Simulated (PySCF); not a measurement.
# SnTe (SMILES [Sn][Te]) at CISD/STO-6G

What is the vertical singlet–triplet gap of SnTe at CISD/STO-6G? The job is set up through a Python script.

The calculation is run with PySCF 2.14.0.

8 further runs of the same task are left out: 8 set aside as unsound or not needed.

### 1 The molecule

SnTe: 2 atoms, total charge 0, spin state singlet. As SMILES, `[Sn][Te]`. The coordinates come from a PBE0-D4/def2-TZVP relaxation.

Bond lengths: Sn1–Te2 2.518 Å.

### 2 A single-point energy at CISD/STO-6G

input.py

```python
from pyscf import gto, ci

system = gto.M(
    atom='''
Sn     0.000000     0.000000     0.009440
Te     0.000000     0.000000     2.527330
''',
    verbose=3,
    max_memory=1860,
    basis='sto-6g',
)

myscf = system.RHF()
myscf.conv_tol = 1e-10
myscf.kernel()
if not myscf.converged:
    myscf = myscf.newton().run(myscf.mo_coeff, myscf.mo_occ)

cisd = ci.CISD(myscf, frozen=36)
cisd.kernel()
energy = cisd.e_tot
print('E(%s) = %.9f' % ('CISD', energy))
```

The run is started by

```console
$ OMP_NUM_THREADS=1 python input.py
```

Output:

```text
converged SCF energy = -12575.0769634799
E(RCISD) = -12575.14103118054  E_corr = -0.06406770060347888
E(CISD) = -12575.141031181
```

Wall time 6.6 s (1 thread of Arm Neoverse V1, shared host); peak memory 0.13 GiB.

### 3 The triplet, same level

calc.py

```python
from pyscf import gto, scf, ci

mol = gto.M(
    atom='''
Sn       0.000000       0.000000       0.009440
Te       0.000000       0.000000       2.527330
''',
    verbose=3,
    spin=2,
    basis='sto-6g',
    max_memory=1860,
)

mf = scf.UHF(mol)
mf.conv_tol = 1e-10
mf.kernel()
if not mf.converged:
    mf = mf.newton().run(mf.mo_coeff, mf.mo_occ)

cisd = ci.CISD(mf, frozen=36)
cisd.kernel()
e_final = cisd.e_tot
print(f'total energy: {e_final:.8f} hartree')
```

The run is started by

```console
$ OMP_NUM_THREADS=1 python calc.py
```

Output:

```text
WARN: HOMO -0.456092463663786 >= LUMO -0.671275357350822

SCF not converged.
SCF energy = -12575.0191170635 after 50 cycles  <S^2> = 2.1200192  2S+1 = 3.0789734
converged SCF energy = -12575.0343850982  <S^2> = 2.6742555  2S+1 = 3.4200909
E(UCISD) = -12575.06857064337  E_corr = -0.03418554512820135
total energy: -12575.06857064 hartree
```

Wall time 8.1 s (1 thread of Arm Neoverse V1, shared host); peak memory 0.14 GiB.

### 4 Outcome

Level: CISD/STO-6G, 36 core orbitals frozen.

| quantity | value |
| --- | --- |
| singlet: total energy | -12575.14103 Eh |
| singlet: dipole moment (Hartree–Fock density) | 4.23 D |
| singlet: HOMO energy (Hartree–Fock orbitals) | -5.69 eV |
| singlet: LUMO energy (Hartree–Fock orbitals) | 3.64 eV |
| singlet: HOMO–LUMO gap (Hartree–Fock orbitals) | 9.33 eV |
| singlet: correlation energy (36 core orbitals frozen) | -64.1 mEh |
| triplet: total energy | -12575.06857 Eh |
| triplet: dipole moment (Hartree–Fock density) | 4.43 D |
| triplet: HOMO energy (Hartree–Fock orbitals) (highest over α and β) | -3.79 eV |
| triplet: LUMO energy (Hartree–Fock orbitals) (lowest over α and β) | 3.24 eV |
| triplet: correlation energy (36 core orbitals frozen) | -34.2 mEh |
| triplet: ⟨S²⟩ of the reference determinant | 2.674 |
| vertical energy of the triplet above the singlet | 1.972 eV |

What this shows: At this shape the triplet lies 1.97 eV (45 kcal/mol) above the singlet. In a minimal basis such a difference can be off by several eV, whatever the method. Relativity is left out (singlet) although the molecule holds a heavy atom. ⟨S²⟩ (triplet) is 2.67 where a pure triplet has 2.00: the reference is spin-contaminated. Relativity is left out (triplet) although the molecule holds a heavy atom.
